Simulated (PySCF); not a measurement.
**C14H16: NMR shifts at several levels of theory**

How much do the NMR shifts of C14H16 (`CC1=CC=C(C)C1(C)c1ccccc1`) depend on the level of theory, and what does each level cost?

The runs use PySCF 2.14.0, with density-fitted response routines of our own; the level of theory stands in each step. All values are computed, except where a source is named. Atoms are numbered from 0 throughout.

### Step 1. The starting structure

30 atoms, charge 0, multiplicity 1; geometry from: GFN2-xTB.

Bonds of the start (Å): C0–C1 1.49, C1–C2 1.34, C2–C3 1.45, C3–C4 1.34, C4–C5 1.49, C4–C6 1.52, C6–C7 1.53, C6–C8 1.51, C8–C9 1.39, C9–C10 1.39, C10–C11 1.38, C11–C12 1.39, C12–C13 1.38, C6–C1 1.52, C13–C8 1.39, C0–H14 1.09, C0–H15 1.09, C0–H16 1.09, C2–H17 1.08, C3–H18 1.08, C5–H19 1.09, C5–H20 1.09, C5–H21 1.09, C7–H22 1.09, C7–H23 1.09, C7–H24 1.09, C9–H25 1.08, C10–H26 1.08, C11–H27 1.08, C12–H28 1.08 and more.

### Step 2. Geometry optimisation at PBE0-D3(BJ)/def2-SVP

Job settings and geometry (Å):

```
{"job": {"xc": "PBE0", "basis": "def2-SVP", "d3": "d3bj", "grid": 1, "kind": "geom"}, "charge": 0, "multiplicity": 1}
C     -1.263540    -2.451100    -0.579310
C     -1.529830    -0.989860    -0.543750
C     -2.344950    -0.268550    -1.324630
C     -2.261710     1.132200    -0.963500
C     -1.394220     1.292300     0.044630
C     -0.966370     2.549900     0.710030
C     -0.844070    -0.065160     0.448900
C     -1.301850    -0.403560     1.870570
C      0.656310    -0.105080     0.256120
C      1.552940    -0.422820     1.266450
C      2.916440    -0.440650     1.018110
C      3.404440    -0.141280    -0.240230
C      2.517090     0.177480    -1.255550
C      1.158450     0.195210    -1.007870
H     -1.550340    -2.923270     0.360820
H     -0.199270    -2.635570    -0.731880
H     -1.821580    -2.919720    -1.386360
H     -2.971000    -0.646320    -2.114140
H     -2.819070     1.910540    -1.454940
H     -1.225750     2.539110     1.769110
H      0.115740     2.665560     0.634830
H     -1.445570     3.408110     0.245050
H     -2.387910    -0.348760     1.915940
H     -0.993120    -1.410440     2.145540
H     -0.891350     0.302270     2.587110
H      1.203450    -0.660920     2.258750
H      3.599920    -0.690360     1.817420
H      4.467760    -0.156080    -0.430180
H      2.886150     0.413590    -2.243160
H      0.467060     0.443840    -1.799960
```

Output:

```text
step   0  E = -542.09884406  max force = 0.010775
step   1  E = -542.10183035  max force = 0.003161
step   2  E = -542.10170464  max force = 0.004513
step   3  E = -542.10200816  max force = 0.001084
step   4  E = -542.10200796  max force = 0.000709
step   5  E = -542.10201540  max force = 0.000631
step   6  E = -542.10201249  max force = 0.000512
step   7  E = -542.10201608  max force = 0.000251
optimisation converged
```

Run time: 6.8 min. Hardware: 8 threads of AMD EPYC (Zen 3), shared host.

Step by step: (the energy doesn't fall at every step)

| step | energy from step 0 (eV) | largest force component (eV/Å) |
| --- | --- | --- |
| 0 | 0.0000 | 0.5541 |
| 1 | -0.0813 | 0.1625 |
| 2 | -0.0778 | 0.2321 |
| 3 | -0.0861 | 0.0557 |
| 4 | -0.0861 | 0.0365 |
| 5 | -0.0863 | 0.0324 |
| 6 | -0.0862 | 0.0263 |
| 7 | -0.0863 | 0.0129 |

Distances of close pairs at the start and the end, largest changes first:

| bond | before (Å) | after (Å) | change (Å) |
| --- | --- | --- | --- |
| C2–H17 | 1.076 | 1.092 | +0.016 |
| C3–H18 | 1.076 | 1.092 | +0.016 |
| C7–H24 | 1.086 | 1.101 | +0.014 |
| C5–H19 | 1.090 | 1.104 | +0.013 |
| C0–H14 | 1.090 | 1.104 | +0.013 |
| C13–H29 | 1.080 | 1.093 | +0.013 |
| C5–H20 | 1.091 | 1.103 | +0.013 |
| C0–H15 | 1.091 | 1.103 | +0.013 |

The next job starts from the end point, and lists it.

| at the end point | value |
| --- | --- |
| point group (found at 0.08 Å tolerance) | Cs |
| rotational constants (GHz, main isotopes) | 1.096, 0.566, 0.523 |
| dipole moment (D) | 0.42 |

### Step 3. NMR shieldings: PBE0/pcSseg-1

Job settings and geometry (Å):

```
{"job": {"kind": "nmr", "xc": "PBE0", "basis": "pcSseg-1", "pop": false}, "charge": 0, "multiplicity": 1}
C     -1.277513    -2.461284    -0.572756
C     -1.535407    -0.998568    -0.552120
C     -2.355491    -0.272708    -1.342101
C     -2.274045     1.140587    -0.978816
C     -1.402153     1.304117     0.039433
C     -0.986645     2.559664     0.715878
C     -0.852795    -0.060404     0.435249
C     -1.302327    -0.400277     1.859933
C      0.659491    -0.099371     0.241000
C      1.553040    -0.422180     1.264342
C      2.930445    -0.445436     1.030046
C      3.434326    -0.145757    -0.231031
C      2.549511     0.178971    -1.261959
C      1.179880     0.201176    -1.026655
H     -1.561254    -2.938972     0.381055
H     -0.204686    -2.671527    -0.722553
H     -1.841349    -2.954696    -1.376823
H     -2.986013    -0.675862    -2.137723
H     -2.835402     1.941775    -1.464681
H     -1.242166     2.548759     1.789679
H      0.106332     2.698520     0.654487
H     -1.471603     3.436122     0.263612
H     -2.399229    -0.350093     1.919279
H     -0.988775    -1.414444     2.150367
H     -0.885693     0.306960     2.593093
H      1.182258    -0.660892     2.262392
H      3.611204    -0.701093     1.845918
H      4.511348    -0.163964    -0.413914
H      2.932409     0.416582    -2.257662
H      0.486552     0.454905    -1.833048
```

Method: GIAO PBE0/pcSseg-1 NMR shielding, non-relativistic, gas phase.

Output:

```text
coarse grid: 25128 points
cycle   1  E = -542.2183229681  dE =  2.156e+00  |g| = 5.110e-01  |ddm| = 5.386e+00
cycle   2  E = -542.2231084024  dE = -4.785e-03  |g| = 5.133e-01  |ddm| = 1.356e+00
cycle   3  E = -542.2937905678  dE = -7.068e-02  |g| = 3.611e-02  |ddm| = 6.783e-01
cycle   4  E = -542.2937540661  dE =  3.650e-05  |g| = 3.773e-02  |ddm| = 9.790e-02
cycle   5  E = -542.2941211744  dE = -3.671e-04  |g| = 7.816e-03  |ddm| = 4.951e-02
cycle   6  E = -542.2941350553  dE = -1.388e-05  |g| = 2.934e-03  |ddm| = 1.042e-02
cycle   7  E = -542.2941371539  dE = -2.099e-06  |g| = 6.350e-04  |ddm| = 3.852e-03
final grid: 242864 points
cycle   8  E = -542.3791411127  dE = -8.064e-05  |g| = 1.043e-02  |ddm| = 8.951e-02
cycle   9  E = -542.3791317267  dE =  9.386e-06  |g| = 1.204e-02  |ddm| = 2.984e-02
cycle  10  E = -542.3791689847  dE = -3.726e-05  |g| = 2.930e-03  |ddm| = 1.828e-02
cycle  11  E = -542.3791712098  dE = -2.225e-06  |g| = 3.288e-04  |ddm| = 3.503e-03
cycle  12  E = -542.3791712339  dE = -2.405e-08  |g| = 1.122e-04  |ddm| = 4.106e-04
cycle  13  E = -542.3791712365  dE = -2.602e-09  |g| = 4.713e-05  |ddm| = 1.665e-04
cycle  14  E = -542.3791712370  dE = -5.564e-10  |g| = 1.269e-05  |ddm| = 6.043e-05
converged SCF energy = -542.3791712370

GIAO shielding tensors (ppm)
atom      isotropic    diamagn.    paramagn.     s11        s22        s33       span
  0 C      169.128     244.641     -75.513    157.544    165.204    184.638     27.094
  1 C       17.172     264.350    -247.177    -95.618      9.760    137.374    232.992
  2 C       50.996     254.205    -203.209    -41.639     64.756    129.870    171.509
  3 C       50.876     254.233    -203.357    -41.891     64.686    129.832    171.722
  4 C       17.222     264.361    -247.140    -95.461      9.699    137.428    232.889
  5 C      169.115     244.647     -75.532    157.529    165.165    184.652     27.123
  6 C      122.541     244.822    -122.281    108.863    124.208    134.553     25.690
  7 C      164.119     246.965     -82.846    156.256    156.953    179.148     22.891
  8 C       37.904     259.734    -221.830    -61.545      3.271    171.987    233.532
  9 C       53.612     251.888    -198.276    -57.936     42.394    176.377    234.314
 10 C       50.708     254.022    -203.314    -60.054     38.518    173.660    233.713
 11 C       52.573     255.293    -202.720    -55.622     38.157    175.185    230.806
 12 C       50.507     254.303    -203.796    -60.895     38.542    173.875    234.770
 13 C       51.023     252.809    -201.786    -57.617     36.692    173.993    231.610
 14 H       29.506      28.838       0.669     24.278     28.793     35.448     11.170
 15 H       29.868      30.319      -0.451     24.429     31.639     33.535      9.106
 16 H       29.352      28.197       1.155     24.545     27.445     36.065     11.520
 17 H       25.059      33.497      -8.438     23.167     23.856     28.154      4.987
 18 H       25.052      33.504      -8.453     23.166     23.844     28.145      4.979
 19 H       29.502      28.828       0.674     24.262     28.795     35.448     11.187
 20 H       29.853      30.317      -0.463     24.429     31.600     33.531      9.102
 21 H       29.346      28.197       1.149     24.546     27.438     36.054     11.508
 22 H       30.842      31.239      -0.396     26.051     28.374     38.102     12.051
 23 H       29.606      32.537      -2.931     26.464     27.116     35.237      8.773
 24 H       29.612      32.527      -2.915     26.446     27.145     35.246      8.800
 25 H       23.874      34.964     -11.091     19.607     21.524     30.491     10.885
 26 H       23.837      29.307      -5.470     20.332     24.217     26.963      6.631
 27 H       23.986      28.593      -4.607     20.633     25.244     26.080      5.448
 28 H       24.020      30.533      -6.514     20.331     24.275     27.453      7.123
 29 H       24.580      34.975     -10.395     19.196     21.775     32.771     13.575
```

It took 2.7 min on 8 threads of AMD EPYC (Zen 3), shared host.

Shifts follow as δ = σ(reference) − σ, with reference shieldings (ppm) from runs at the same level and on the same kind of geometry: 1H TMS 31.27, 13C TMS 184.4. The references are single molecules in the gas phase. Atoms listed in one row are averaged.

| atoms | environment | σ (ppm) | δ (ppm) | δ scaled to CDCl3 |
| --- | --- | --- | --- | --- |
| C1, C4 | fully substituted alkene carbon | 17.2 | 167.2 | 161.9 |
| C8 | substituted aromatic carbon | 37.9 | 146.5 | 141.8 |
| C10, C12 | aromatic CH | 50.6 | 133.8 | 129.4 |
| C2, C3 | alkene CH | 50.9 | 133.5 | 129.1 |
| C9, C13 | aromatic CH | 52.3 | 132.1 | 127.8 |
| C11 | aromatic CH | 52.6 | 131.8 | 127.5 |
| C6 | quaternary sp3 carbon on an aromatic ring | 122.5 | 61.9 | 59.6 |
| C7 | methyl carbon | 164.1 | 20.3 | 19.2 |
| C0, C5 | allylic methyl carbon | 169.1 | 15.3 | 14.3 |
| H26, H28 | hydrogen on an aromatic CH | 23.93 | 7.34 | 7.17 |
| H27 | hydrogen on an aromatic CH | 23.99 | 7.28 | 7.12 |
| H25, H29 | hydrogen on an aromatic CH | 24.23 | 7.04 | 6.89 |
| H17, H18 | hydrogen on an alkene CH | 25.06 | 6.21 | 6.10 |
| H14, H15, H16, H19, H20, H21 | hydrogen on an allylic methyl carbon | 29.57 | 1.70 | 1.82 |
| H22, H23, H24 | hydrogen on a methyl carbon | 30.02 | 1.25 | 1.40 |

The scaled column applies a straight-line fit of computed shieldings to shifts measured in CDCl3 (root-mean-square error 0.21 ppm for H, 2.0 ppm for C).

Ring of atoms C1, C2, C3, C4, C6: NICS(0) -0.7, NICS(1) -3.8, NICS(1)zz -7.7 ppm (means of both faces).

Ring of atoms C8, C9, C10, C11, C12, C13: NICS(0) -8.3, NICS(1) -11.0, NICS(1)zz -27.8 ppm (means of both faces).

### Step 4. Nuclear shieldings: PBE/pcSseg-1

Settings changed since step 3:

```diff
@@ -1,2 +1,2 @@
-{"job": {"kind": "nmr", "xc": "PBE0", "basis": "pcSseg-1", "pop": false}, "charge": 0, "multiplicity": 1}
+{"job": {"kind": "nmr", "xc": "PBE", "basis": "pcSseg-1", "pop": false}, "charge": 0, "multiplicity": 1}
 C     -1.277513    -2.461284    -0.572756
```

Method: GIAO PBE/pcSseg-1 NMR shielding, non-relativistic, gas phase.

Output:

```text
coarse grid: 25128 points
cycle   1  E = -542.0251961727  dE =  1.599e+00  |g| = 7.773e-01  |ddm| = 5.517e+00
cycle   2  E = -541.8579775168  dE =  1.672e-01  |g| = 1.100e+00  |ddm| = 2.236e+00
cycle   3  E = -542.1954852581  dE = -3.375e-01  |g| = 1.128e-01  |ddm| = 1.576e+00
cycle   4  E = -542.1965505583  dE = -1.065e-03  |g| = 9.562e-02  |ddm| = 2.754e-01
cycle   5  E = -542.1989454626  dE = -2.395e-03  |g| = 1.713e-02  |ddm| = 1.049e-01
cycle   6  E = -542.1989968516  dE = -5.139e-05  |g| = 1.022e-02  |ddm| = 3.182e-02
cycle   7  E = -542.1990222540  dE = -2.540e-05  |g| = 3.146e-03  |ddm| = 1.382e-02
cycle   8  E = -542.1990249710  dE = -2.717e-06  |g| = 7.119e-04  |ddm| = 3.948e-03
final grid: 242864 points
cycle   9  E = -542.3163467292  dE = -9.495e-05  |g| = 1.792e-02  |ddm| = 1.277e-01
cycle  10  E = -542.3162432399  dE =  1.035e-04  |g| = 2.629e-02  |ddm| = 5.551e-02
cycle  11  E = -542.3164272812  dE = -1.840e-04  |g| = 5.439e-03  |ddm| = 3.881e-02
cycle  12  E = -542.3164353047  dE = -8.024e-06  |g| = 8.914e-04  |ddm| = 6.814e-03
cycle  13  E = -542.3164354635  dE = -1.588e-07  |g| = 3.896e-04  |ddm| = 1.140e-03
cycle  14  E = -542.3164355041  dE = -4.059e-08  |g| = 9.545e-05  |ddm| = 5.140e-04
cycle  15  E = -542.3164355060  dE = -1.890e-09  |g| = 5.379e-05  |ddm| = 1.551e-04
cycle  16  E = -542.3164355068  dE = -7.785e-10  |g| = 7.585e-06  |ddm| = 6.494e-05
converged SCF energy = -542.3164355068

GIAO shielding tensors (ppm)
atom      isotropic    diamagn.    paramagn.     s11        s22        s33       span
  0 C      164.131     246.097     -81.966    151.749    159.872    180.771     29.022
  1 C       13.842     263.586    -249.744    -93.031      4.125    130.433    223.464
  2 C       48.468     252.652    -204.185    -36.449     58.145    123.707    160.156
  3 C       48.349     252.678    -204.330    -36.701     58.077    123.671    160.372
  4 C       13.889     263.598    -249.709    -92.864      4.041    130.491    223.355
  5 C      164.118     246.105     -81.988    151.736    159.830    180.786     29.050
  6 C      115.776     247.185    -131.409    100.769    118.651    127.908     27.140
  7 C      158.970     247.150     -88.180    150.635    151.269    175.005     24.369
  8 C       35.172     258.383    -223.211    -59.223     -0.080    164.821    224.044
  9 C       51.972     251.687    -199.716    -55.753     41.045    170.623    226.377
 10 C       48.597     253.054    -204.457    -58.386     36.954    167.224    225.610
 11 C       50.621     254.228    -203.607    -53.935     36.869    168.929    222.864
 12 C       48.597     253.470    -204.873    -58.809     37.134    167.464    226.274
 13 C       49.244     253.124    -203.880    -55.377     35.464    167.645    223.021
 14 H       29.360      28.955       0.405     24.352     28.709     35.021     10.668
 15 H       29.706      31.020      -1.313     24.505     31.417     33.197      8.693
 16 H       29.306      28.016       1.291     24.781     27.555     35.583     10.802
 17 H       25.052      33.350      -8.299     23.410     24.060     27.685      4.274
 18 H       25.044      33.357      -8.312     23.409     24.048     27.676      4.267
 19 H       29.356      28.947       0.409     24.337     28.711     35.021     10.684
 20 H       29.692      31.019      -1.326     24.505     31.377     33.195      8.690
 21 H       29.300      28.015       1.285     24.782     27.547     35.572     10.790
 22 H       30.798      31.066      -0.267     26.273     28.370     37.752     11.480
 23 H       29.518      32.632      -3.114     26.549     27.174     34.833      8.284
 24 H       29.525      32.624      -3.098     26.527     27.206     34.843      8.315
 25 H       23.907      35.412     -11.505     19.959     21.351     30.411     10.452
 26 H       23.878      29.361      -5.482     20.625     24.026     26.984      6.360
 27 H       24.033      28.633      -4.600     20.934     25.030     26.135      5.201
 28 H       24.071      30.625      -6.554     20.622     24.147     27.445      6.823
 29 H       24.629      35.573     -10.944     19.464     21.679     32.745     13.280
```

Run time: 2 min. Hardware: 8 threads of AMD EPYC (Zen 3), shared host.

In short: δ C1 166.2, C8 144.9, C2 131.6, C10 131.4, H26 7.22, H27 7.16 ppm (means over like atoms).

### Step 5. NMR shieldings: wB97X-D/pcSseg-1

Settings changed since step 4:

```diff
@@ -1,2 +1,2 @@
-{"job": {"kind": "nmr", "xc": "PBE", "basis": "pcSseg-1", "pop": false}, "charge": 0, "multiplicity": 1}
+{"job": {"kind": "nmr", "xc": "wB97X-D", "basis": "pcSseg-1", "pop": false}, "charge": 0, "multiplicity": 1}
 C     -1.277513    -2.461284    -0.572756
```

With the program's defaults for keys left out, this is: GIAO wB97X-D/pcSseg-1 NMR shielding, non-relativistic, gas phase.

Output:

```text
coarse grid: 25128 points
cycle   1  E = -542.7031125983  dE =  2.841e+00  |g| = 3.689e-01  |ddm| = 5.334e+00
cycle   2  E = -542.7376234378  dE = -3.451e-02  |g| = 2.123e-01  |ddm| = 8.934e-01
cycle   3  E = -542.7484562594  dE = -1.083e-02  |g| = 5.128e-02  |ddm| = 2.626e-01
cycle   4  E = -542.7490094728  dE = -5.532e-04  |g| = 3.059e-02  |ddm| = 1.108e-01
cycle   5  E = -542.7492479280  dE = -2.385e-04  |g| = 3.412e-03  |ddm| = 3.903e-02
cycle   6  E = -542.7492520138  dE = -4.086e-06  |g| = 1.811e-03  |ddm| = 6.638e-03
final grid: 242864 points
cycle   7  E = -542.8420665590  dE = -3.652e-04  |g| = 4.865e-03  |ddm| = 9.177e-02
cycle   8  E = -542.8420718130  dE = -5.254e-06  |g| = 2.990e-03  |ddm| = 1.424e-02
cycle   9  E = -542.8420736396  dE = -1.827e-06  |g| = 1.341e-03  |ddm| = 4.827e-03
cycle  10  E = -542.8420740628  dE = -4.232e-07  |g| = 4.812e-04  |ddm| = 2.005e-03
cycle  11  E = -542.8420741204  dE = -5.761e-08  |g| = 7.509e-05  |ddm| = 5.739e-04
cycle  12  E = -542.8420741219  dE = -1.541e-09  |g| = 2.961e-05  |ddm| = 1.354e-04
cycle  13  E = -542.8420741222  dE = -2.519e-10  |g| = 9.247e-06  |ddm| = 5.490e-05
converged SCF energy = -542.8420741222

GIAO shielding tensors (ppm)
atom      isotropic    diamagn.    paramagn.     s11        s22        s33       span
  0 C      169.510     244.197     -74.687    158.852    165.225    184.452     25.600
  1 C       16.485     265.018    -248.533    -99.424     10.448    138.431    237.855
  2 C       50.606     255.507    -204.901    -45.685     66.876    130.627    176.311
  3 C       50.481     255.530    -205.049    -45.947     66.803    130.588    176.535
  4 C       16.535     265.035    -248.500    -99.276     10.401    138.479    237.755
  5 C      169.496     244.199     -74.702    158.835    165.192    184.462     25.626
  6 C      122.999     244.479    -121.480    110.235    123.552    135.211     24.976
  7 C      163.868     246.937     -83.069    155.561    157.369    178.675     23.113
  8 C       36.414     260.761    -224.346    -65.824      2.373    172.694    238.518
  9 C       52.574     252.830    -200.256    -60.810     42.194    176.337    237.148
 10 C       49.710     254.651    -204.941    -63.309     38.078    174.360    237.669
 11 C       51.616     255.961    -204.345    -58.740     37.847    175.741    234.481
 12 C       49.343     254.899    -205.556    -64.420     37.887    174.560    238.980
 13 C       50.080     253.568    -203.488    -60.518     36.550    174.209    234.728
 14 H       29.676      29.002       0.675     24.445     29.013     35.571     11.126
 15 H       30.059      30.549      -0.489     24.619     31.910     33.649      9.029
 16 H       29.484      28.255       1.228     24.637     27.567     36.246     11.609
 17 H       25.186      33.546      -8.359     23.249     23.925     28.386      5.137
 18 H       25.179      33.550      -8.371     23.245     23.915     28.377      5.132
 19 H       29.670      28.989       0.681     24.428     29.014     35.569     11.140
 20 H       30.045      30.545      -0.500     24.620     31.871     33.645      9.025
 21 H       29.479      28.253       1.225     24.639     27.560     36.237     11.597
 22 H       30.917      31.366      -0.449     26.149     28.494     38.108     11.959
 23 H       29.722      32.779      -3.057     26.560     27.282     35.322      8.762
 24 H       29.727      32.768      -3.040     26.542     27.309     35.331      8.789
 25 H       23.981      35.151     -11.170     19.742     21.616     30.586     10.844
 26 H       23.941      29.278      -5.337     20.460     24.307     27.056      6.596
 27 H       24.085      28.474      -4.390     20.744     25.309     26.201      5.457
 28 H       24.109      30.582      -6.474     20.450     24.329     27.547      7.097
 29 H       24.646      35.353     -10.707     19.356     21.792     32.790     13.434
```

It took 3.4 min on 8 threads of AMD EPYC (Zen 3), shared host.

Key values: δ C1 168.0, C8 148.1, C10 135.0, C2 134.0, H26 7.36, H27 7.30 ppm (means over like atoms).

(Continued in part 2 of 2.)
